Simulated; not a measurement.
# SnGe2O3: further runs on a relaxed guess, part 3 of 3

The task, for SnGe2O3: see whether it has a gap, which orbitals make up the states near it and how charge is shared, tighten the relaxation and compute its phonons.

DFT PBE, scalar-relativistic, plane waves, PAW. Earlier steps stand in the parts before.

## (4) Variant: xc lda

File input.yaml:

```yaml
crystal:
  lattice:
    - [3.7113474534, 0.0, 0.0]
    - [0.0, 3.7113474534, 0.0]
    - [0.0, 0.0, 14.2414102279]
  atoms:
    - { symbol: Sn, position: [0.5, 0.0, 0.2472866874] }
    - { symbol: Sn, position: [0.0, 0.5, 0.7527133126] }
    - { symbol: Ge, position: [0.5, 0.0, 0.909504206] }
    - { symbol: Ge, position: [0.5, 0.0, 0.5703504092] }
    - { symbol: Ge, position: [0.0, 0.5, 0.090495794] }
    - { symbol: Ge, position: [0.0, 0.5, 0.4296495908] }
    - { symbol: O, position: [0.0, 0.0, 0.8380614998] }
    - { symbol: O, position: [0.0, 0.0, 0.1619385002] }
    - { symbol: O, position: [0.0, 0.0, 0.5] }
    - { symbol: O, position: [0.5, 0.5, 0.8380614998] }
    - { symbol: O, position: [0.5, 0.5, 0.1619385002] }
    - { symbol: O, position: [0.5, 0.5, 0.5] }
basis:
  ecutwfc: 420
kpoints:
  mp_grid: { grid: [8, 8, 2] }
hamiltonian:
  xc: lda
scf:
  occupations: { method: fixed }
output:
  forces: true
  eigenvalues: true
  stress: true
```

The run is started by

```console
dft run input.yaml --threads 1 --pin off --max-ram 2560MiB --backend cpu --events-out ev --progress --plain --runs-dir out
```

What it wrote (excerpt; [...] marks lines left out):

```text
Warning: RAYON_NUM_THREADS=1 ignored (pool sized by the plan → 1); use --threads N
[...]
Pseudopotentials: kind: paw
Pseudopotential: Sn, paw, valence charge 14, recommended cutoff 420 eV (normal), Sn.paw
Pseudopotential: Ge, paw, valence charge 14, recommended cutoff 420 eV (normal), Ge.paw
Pseudopotential: O, paw, valence charge 6, recommended cutoff 420 eV (normal), O.paw
Functional definition: SPW92
[...]
Crystal: 12 atoms, lattice volume = 196.163 Å³
[...]
  atom   5  Ge    -0.00000000     0.00000000     0.51853710
  atom   6  Ge     0.00000000     0.00000000     0.54200405
  atom   7  O      0.00000000     0.00000000    -0.05741087
  atom   8  O     -0.00000000     0.00000000     0.05741087
[...]
--- Stress (GPa, compression-positive) ---
       -7.507964       0.000000       0.000000
        0.000000      -7.507964       0.000000
        0.000000       0.000000      -5.772275
  P = ⅓ Tr σ = -6.9294 GPa (-69.294 kbar)
--- Band table (eV; the first three rows and the last of 30) ---
[...]
```

Wall time 24 s (1 thread of Intel Xeon Platinum 8259CL at 2.50GHz (Skylake/Cascade Lake), shared host); peak memory 0.66 GiB.

| run | ending | energy change | pressure (GPa) | gap (eV) | force (eV/Å) | cycles | time |
| --- | --- | --- | --- | --- | --- | --- | --- |
| step 3 | converged | - | 0.0 | 1.14 | 0.00 | 51 | 2.8 min |
| variant | converged | not comparable | -6.9 | 1.16 | 0.63 | 9 | 24 s |

After a change of functional the difference of the totals has no physical meaning; the pressure goes from 0.0 to -6.9 GPa, the gap on the mesh goes from 1.14 to 1.16 eV and the largest force goes from 0.00 to 0.63 eV/Å. At this fixed cell a lower pressure means that this functional prefers a smaller volume than the reference.

## (5) Phonon dispersion

File input.yaml:

```yaml
crystal:
  lattice:
    - [3.7113474534, 0.0, 0.0]
    - [0.0, 3.7113474534, 0.0]
    - [0.0, 0.0, 14.2414102279]
  atoms:
    - { symbol: Sn, position: [0.5, 0.0, 0.2472866874] }
    - { symbol: Sn, position: [0.0, 0.5, 0.7527133126] }
    - { symbol: Ge, position: [0.5, 0.0, 0.909504206] }
    - { symbol: Ge, position: [0.5, 0.0, 0.5703504092] }
    - { symbol: Ge, position: [0.0, 0.5, 0.090495794] }
    - { symbol: Ge, position: [0.0, 0.5, 0.4296495908] }
    - { symbol: O, position: [0.0, 0.0, 0.8380614998] }
    - { symbol: O, position: [0.0, 0.0, 0.1619385002] }
    - { symbol: O, position: [0.0, 0.0, 0.5] }
    - { symbol: O, position: [0.5, 0.5, 0.8380614998] }
    - { symbol: O, position: [0.5, 0.5, 0.1619385002] }
    - { symbol: O, position: [0.5, 0.5, 0.5] }
basis:
  ecutwfc: 420
kpoints:
  mp_grid: { grid: [8, 8, 2] }
hamiltonian:
  xc: pbe
scf:
  occupations: { method: fixed }
output:
  eigenvalues: true
phonons:
  method: dfpt
  dielectric: true
  rigid_motions: translations
  qmesh: [2, 2, 1]
  temperatures: { t_max: 1000, t_step: 100 }
  qpath:
    path:
      - [[0.0, 0.0, 0.0], [0.0, 0.5, 0.0], [0.5, 0.5, 0.0], [0.0, 0.0, 0.0], [0.0, 0.0, 0.5], [0.0, 0.5, 0.5], [0.5, 0.5, 0.5], [0.0, 0.0, 0.5]]
      - [[0.0, 0.5, 0.0], [0.0, 0.5, 0.5]]
      - [[0.5, 0.5, 0.0], [0.5, 0.5, 0.5]]
    npoints: 8
```

The run is started by

```console
dft run input.yaml --threads 1 --pin off --max-ram 2560MiB --backend cpu --events-out ev --progress --plain --runs-dir out
```

What it wrote:

```text
Warning: phonons: the dynamical matrix that this run interpolates holds no multipole term above the dipole-dipole one, and a site of this crystal is no centre of inversion, so its interpolated transverse optical and acoustic branches and sound speeds can stay off near Gamma, and the density of states and the thermodynamics with them. What a run solves at a wave vector of phonons.qpoints, Gamma apart, where the deck admits one, is free of this, and under fd what a larger phonons.supercell samples
Warning: RAYON_NUM_THREADS=1 ignored (pool sized by the plan → 1); use --threads N
[... 10 set-up lines as earlier in the session ...]
Crystal: 12 atoms, lattice volume = 196.163 Å³
Basis set: ecut = 420 eV, 3855 PW (Γ), exchange–correlation on 60×60×192 points (8 copies of the dense FFT grid, shifted against one another)
Bands: 72, of which v1, the nominal top of the filled ones, is band 60 counted from 1 (59 counted from 0)
[... 1 set-up line as earlier in the session ...]
k-points: 68 of 128 (irreducible under 1 space group operation, time reversal used)
[... 10 set-up lines as earlier in the session ...]
SCF iter   1: F=—  HF=-32631.456123 eV  |F-HF|=—  |Δ(HF+E_count)|=         —  Δρ=2.57e-3  dr2=5.18e-2  ethr=1.77e-3  ⟨swp⟩=5.0  Hψ=16120  notcnv=0  defer=659
preconditioner: auto → Resta (q_TF=auto, 2.514 Å⁻¹)  ε∞=3.2  [insulator: Δε(μ)=1.125 eV  Ē_g=19.369 eV  n_scr=58 (ndim 8)  ℏωp=29.0 eV  f_vac=0.037  ε∞_Penn≈3.2]
SCF iter   2: F=—  HF=-32631.446803 eV  |F-HF|=—  |Δ(HF+E_count)|=   9.32e-3  Δρ=1.54e-3  dr2=4.68e-3  ethr=4.32e-5  ⟨swp⟩=3.0  Hψ=8893  notcnv=0  defer=680
SCF iter   3: F=—  HF=-32631.447198 eV  |F-HF|=—  |Δ(HF+E_count)|=   3.95e-4  Δρ=8.61e-4  dr2=1.18e-3  ethr=3.90e-6  ⟨swp⟩=2.0  Hψ=8126  notcnv=0  defer=680
SCF iter   4: F=—  HF=-32631.447355 eV  |F-HF|=—  |Δ(HF+E_count)|=   1.57e-4  Δρ=3.90e-4  dr2=2.64e-4  ethr=9.85e-7  ⟨swp⟩=2.0  Hψ=6667  notcnv=0  defer=680
SCF iter   5: F=—  HF=-32631.447425 eV  |F-HF|=—  |Δ(HF+E_count)|=   6.97e-5  Δρ=1.09e-4  dr2=2.55e-5  ethr=2.20e-7  ⟨swp⟩=2.0  Hψ=6488  notcnv=0  defer=417
SCF iter   6: F=—  HF=-32631.447429 eV  |F-HF|=—  |Δ(HF+E_count)|=   4.04e-6  Δρ=4.56e-5  dr2=3.48e-6  ethr=2.12e-8  ⟨swp⟩=2.0  Hψ=7906  notcnv=0  defer=400
SCF iter   7: F=—  HF=-32631.447436 eV  |F-HF|=—  |Δ(HF+E_count)|=   6.98e-6  Δρ=2.47e-5  dr2=9.20e-7  ethr=2.90e-9  ⟨swp⟩=2.0  Hψ=6410  notcnv=0  defer=400
SCF iter   8: F=—  HF=-32631.447436 eV  |F-HF|=—  |Δ(HF+E_count)|=   4.87e-7  Δρ=7.49e-6  dr2=1.17e-7  ethr=7.67e-10  ⟨swp⟩=2.0  Hψ=6410  notcnv=0  defer=400
SCF iter   9: F=—  HF=-32631.447436 eV  |F-HF|=—  |Δ(HF+E_count)|=   9.59e-8  Δρ=1.80e-6  dr2=5.88e-9  ethr=9.72e-11  ⟨swp⟩=2.1  Hψ=6320  notcnv=0  defer=400
SCF iter  10: F=—  HF=-32631.447436 eV  |F-HF|=—  |Δ(HF+E_count)|=   9.16e-9  Δρ=5.67e-7  dr2=5.85e-10  ethr=4.90e-12  ⟨swp⟩=2.0  Hψ=7906  notcnv=0  defer=400
SCF iter  11: F=-32631.447436 eV  HF=-32631.447436 eV  |F-HF|=5.82e-11  |Δ(HF+E_count)|=  8.66e-10  Δρ=1.59e-7  dr2=5.88e-11  ethr=1.00e-12  ⟨swp⟩=13.8  Hψ=30246  notcnv=0
SCF 1 converged in 11 iterations: F = -32631.447436 eV  dr2 = 5.88e-11
DFPT response loops at Γ: preconditioner auto → Resta (q_TF=auto, 2.514 Å⁻¹)  ε∞=7.3 (no band partly filled); β = 1.00, the filter's whole step (`scf.mixing.beta` (0.50) is not read by the response loops at its default; to damp them type it under 1.00, their step now; it binds the ground state too); Broyden in place of MSR1
the run's response loops start from zero, take more passes and end by a threshold: the memory limit or budget leaves too little room for the subspace of the ground state's own states beside the solves, or none could be made (phonons.method)
WARN: field response: the 8×8×2 k-mesh looks too coarse for the field response at k = (0.0000, 0.0000, -0.5000), direct gap 1.615 eV: take ε∞, Z* and everything formed from them as unconverged in the mesh. The response there varies over an interband length of 2.04 Å as this mesh's differences read it, which a coarse mesh reads short; the mesh's real-space period, 28.5 Å, is under 14 times that, 28.6 Å: for the points inside a basis there was no room: the run's memory limit does not hold the making of the basis; else type a denser kpoints.mp_grid, and compare
```

Run time: 41 min. Hardware: 1 thread of Intel Xeon Platinum 8259CL at 2.50GHz (Skylake/Cascade Lake), shared host.

It was stopped at the time limit.

## (6) Zone-centre modes

input.yaml, as its differences from that of step 5:

```diff
@@ -32,9 +32 @@
   rigid_motions: translations
-  qmesh: [2, 2, 1]
-  temperatures: { t_max: 1000, t_step: 100 }
-  qpath:
-    path:
-      - [[0.0, 0.0, 0.0], [0.0, 0.5, 0.0], [0.5, 0.5, 0.0], [0.0, 0.0, 0.0], [0.0, 0.0, 0.5], [0.0, 0.5, 0.5], [0.5, 0.5, 0.5], [0.0, 0.0, 0.5]]
-      - [[0.0, 0.5, 0.0], [0.0, 0.5, 0.5]]
-      - [[0.5, 0.5, 0.0], [0.5, 0.5, 0.5]]
-    npoints: 8
```

The run is started by

```console
dft run input.yaml --threads 1 --pin off --max-ram 2560MiB --backend cpu --events-out ev --progress --plain --runs-dir out
```

What it wrote:

```text
Warning: RAYON_NUM_THREADS=1 ignored (pool sized by the plan → 1); use --threads N
[... 10 set-up lines as earlier in the session ...]
Crystal: 12 atoms, lattice volume = 196.163 Å³
Basis set: ecut = 420 eV, 3855 PW (Γ), exchange–correlation on 60×60×192 points (8 copies of the dense FFT grid, shifted against one another)
Bands: 72, of which v1, the nominal top of the filled ones, is band 60 counted from 1 (59 counted from 0)
[... 1 set-up line as earlier in the session ...]
k-points: 68 of 128 (irreducible under 1 space group operation, time reversal used)
[... 10 set-up lines as earlier in the session ...]
SCF iter   1: F=—  HF=-32631.456123 eV  |F-HF|=—  |Δ(HF+E_count)|=         —  Δρ=2.57e-3  dr2=5.18e-2  ethr=1.77e-3  ⟨swp⟩=5.0  Hψ=16120  notcnv=0  defer=659
preconditioner: auto → Resta (q_TF=auto, 2.514 Å⁻¹)  ε∞=3.2  [insulator: Δε(μ)=1.125 eV  Ē_g=19.369 eV  n_scr=58 (ndim 8)  ℏωp=29.0 eV  f_vac=0.037  ε∞_Penn≈3.2]
SCF iter   2: F=—  HF=-32631.446803 eV  |F-HF|=—  |Δ(HF+E_count)|=   9.32e-3  Δρ=1.54e-3  dr2=4.68e-3  ethr=4.32e-5  ⟨swp⟩=3.0  Hψ=8893  notcnv=0  defer=680
SCF iter   3: F=—  HF=-32631.447198 eV  |F-HF|=—  |Δ(HF+E_count)|=   3.95e-4  Δρ=8.61e-4  dr2=1.18e-3  ethr=3.90e-6  ⟨swp⟩=2.0  Hψ=8126  notcnv=0  defer=680
SCF iter   4: F=—  HF=-32631.447355 eV  |F-HF|=—  |Δ(HF+E_count)|=   1.57e-4  Δρ=3.90e-4  dr2=2.64e-4  ethr=9.85e-7  ⟨swp⟩=2.0  Hψ=6667  notcnv=0  defer=680
SCF iter   5: F=—  HF=-32631.447425 eV  |F-HF|=—  |Δ(HF+E_count)|=   6.97e-5  Δρ=1.09e-4  dr2=2.55e-5  ethr=2.20e-7  ⟨swp⟩=2.0  Hψ=6488  notcnv=0  defer=417
SCF iter   6: F=—  HF=-32631.447429 eV  |F-HF|=—  |Δ(HF+E_count)|=   4.04e-6  Δρ=4.56e-5  dr2=3.48e-6  ethr=2.12e-8  ⟨swp⟩=2.0  Hψ=7906  notcnv=0  defer=400
SCF iter   7: F=—  HF=-32631.447436 eV  |F-HF|=—  |Δ(HF+E_count)|=   6.98e-6  Δρ=2.47e-5  dr2=9.20e-7  ethr=2.90e-9  ⟨swp⟩=2.0  Hψ=6410  notcnv=0  defer=400
SCF iter   8: F=—  HF=-32631.447436 eV  |F-HF|=—  |Δ(HF+E_count)|=   4.87e-7  Δρ=7.49e-6  dr2=1.17e-7  ethr=7.67e-10  ⟨swp⟩=2.0  Hψ=6410  notcnv=0  defer=400
SCF iter   9: F=—  HF=-32631.447436 eV  |F-HF|=—  |Δ(HF+E_count)|=   9.59e-8  Δρ=1.80e-6  dr2=5.88e-9  ethr=9.72e-11  ⟨swp⟩=2.1  Hψ=6320  notcnv=0  defer=400
SCF iter  10: F=—  HF=-32631.447436 eV  |F-HF|=—  |Δ(HF+E_count)|=   9.16e-9  Δρ=5.67e-7  dr2=5.85e-10  ethr=4.90e-12  ⟨swp⟩=2.0  Hψ=7906  notcnv=0  defer=400
SCF iter  11: F=-32631.447436 eV  HF=-32631.447436 eV  |F-HF|=5.82e-11  |Δ(HF+E_count)|=  8.66e-10  Δρ=1.59e-7  dr2=5.88e-11  ethr=1.00e-12  ⟨swp⟩=13.8  Hψ=30246  notcnv=0
SCF 1 converged in 11 iterations: F = -32631.447436 eV  dr2 = 5.88e-11
DFPT response loops at Γ: preconditioner auto → Resta (q_TF=auto, 2.514 Å⁻¹)  ε∞=7.3 (no band partly filled); β = 1.00, the filter's whole step (`scf.mixing.beta` (0.50) is not read by the response loops at its default; to damp them type it under 1.00, their step now; it binds the ground state too); Broyden in place of MSR1
the run's response loops start from zero, take more passes and end by a threshold: the memory limit or budget leaves too little room for the subspace of the ground state's own states beside the solves, or none could be made (phonons.method)
WARN: field response: the 8×8×2 k-mesh looks too coarse for the field response at k = (0.0000, 0.0000, -0.5000), direct gap 1.615 eV: take ε∞, Z* and everything formed from them as unconverged in the mesh. The response there varies over an interband length of 2.04 Å as this mesh's differences read it, which a coarse mesh reads short; the mesh's real-space period, 28.5 Å, is under 14 times that, 28.6 Å: for the points inside a basis there was no room: the run's memory limit does not hold the making of the basis; else type a denser kpoints.mp_grid, and compare
```

It took 14 min on 1 thread of Intel Xeon Platinum 8259CL at 2.50GHz (Skylake/Cascade Lake), shared host.

The run hit its time limit, so its numbers aren't used.

## (7) Results

This closing draws on all 3 parts.

| quantity | value |
| --- | --- |
| gap | 1.12 eV, indirect on the path |

In words: The gap is 1.12 eV, with the valence top between M and Γ and the conduction bottom at M on the path. Of the projected weight, the top eV of the valence band is O 2p (44 %) and Ge 4s (23 %), and the lowest eV of the conduction band Ge 4p (46 %) and Sn 5p (25 %).
